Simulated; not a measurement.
**TiWC2: what a guessed cell relaxes into**

The task: take a trial cell of TiWC2 to zero force and stress.

Method: DFT PBE, scalar-relativistic, plane waves, PAW.

## Step 1: The structure to begin with

Symmetry: P-6m2, No. 187, hexagonal system. Conventional cell: a = 3.235 Å, b = 3.235 Å, c = 6.314 Å, α = 90.00°, β = 90.00°, γ = 120.00°. Ti (site symmetry -6m2) has 6 C at 2.45 Å as nearest neighbours. Around W (site symmetry -6m2) lie 6 C at 2.45 Å. C (site symmetry 3m) has 3 Ti at 2.45 Å and 3 W at 2.45 Å as nearest neighbours.

As a file:

```
CELL_PARAMETERS angstrom
3.23488 0.00000 0.00000
-1.61744 2.80149 0.00000
0.00000 0.00000 6.31417
ATOMIC_POSITIONS crystal
Ti 0.00000 0.00000 0.50000
W 0.00000 0.00000 0.00000
C 0.66667 0.33333 0.25000
C 0.66667 0.33333 0.75000
```

The start is an ordering of an alloy on its end members' structure types: elements ordered on the sites of the WC type, W/Ti on W (P-6m2, No. 187).

## Step 2: Probe: one point on a coarse mesh

Contents of input.yaml:

```yaml
crystal:
  lattice:
    - [3.23488026, 0.0, 0.0]
    - [-1.61744013, 2.80148849, 0.0]
    - [0.0, 0.0, 6.31416586]
  atoms:
    - { symbol: Ti, position: [0.0, 0.0, 0.5] }
    - { symbol: W, position: [0.0, 0.0, 0.0] }
    - { symbol: C, position: [0.66666667, 0.33333333, 0.25] }
    - { symbol: C, position: [0.66666667, 0.33333333, 0.75] }
basis:
  ecutwfc: 420
kpoints:
  mp_grid: { grid: [6, 6, 4] }
hamiltonian:
  xc: pbe
scf:
  occupations: { method: gaussian, width: 0.1 }
  lower_state_search: "off"
output:
  forces: true
  stress: true
  eigenvalues: true
```

Command:

```console
> dft run input.yaml --threads 1 --pin off --max-ram 2560MiB --backend cpu --events-out ev --progress --plain --runs-dir out
```

Log, shortened:

```text
Warning: RAYON_NUM_THREADS=1 ignored (pool sized by the plan → 1); use --threads N
[...]
Pseudopotentials: kind: paw
Pseudopotential: Ti, paw, valence charge 12, recommended cutoff 420 eV (normal), Ti.paw
Pseudopotential: W, paw, valence charge 14, recommended cutoff 420 eV (normal), W.paw
Pseudopotential: C, paw, valence charge 4, recommended cutoff 420 eV (normal), C.paw
Functional definition: PBE
[...]
Crystal: 4 atoms, lattice volume = 57.222 Å³
Basis set: ecut = 420 eV, 1137 PW (Γ), exchange–correlation on 48×48×90 points (8 copies of the dense FFT grid, shifted against one another)
Bands: 21, of which v1, the nominal top of the filled ones, is band 17 counted from 1 (16 counted from 0)
Symmetry: 12 space group operations
[...]
SCF converged after 8 iterations
Free energy (F): -13383.926668 eV
[...]
E sigma→0 (E₀):  -13383.917296 eV
Entropy (-TS):   -0.018743 eV (-4.686 meV/atom)
Fermi energy:    11.584997 eV
[...]
--- Forces (eV/Å), atoms counted from 1 ---
  atom   1  Ti     0.00000000     0.00000000     0.00000000
  atom   2  W      0.00000000     0.00000000     0.00000000
  atom   3  C      0.00000000     0.00000000    -1.20791719
  atom   4  C      0.00000000     0.00000000     1.20791719
[...]
--- Stress (GPa, compression-positive) ---
      -40.842735       0.000000       0.000000
       -0.000000     -40.842735       0.000000
        0.000000       0.000000     -61.058243
  P = ⅓ Tr σ = -47.5812 GPa (-475.812 kbar)
--- Band table (eV; the first three rows and the last of 21) ---
[... band rows left out ...]
[...]
```

It took 2.1 s on 1 thread of Intel Xeon 6975P-C (Granite Rapids), shared host; peak memory 0.4 GiB.

Read-out: pressure -47.6 GPa, largest force 1.21 eV/Å, gap on this mesh none (metal). A guess like this is first relaxed loosely on the coarse mesh.

(Part 1 of 4 ends here.)
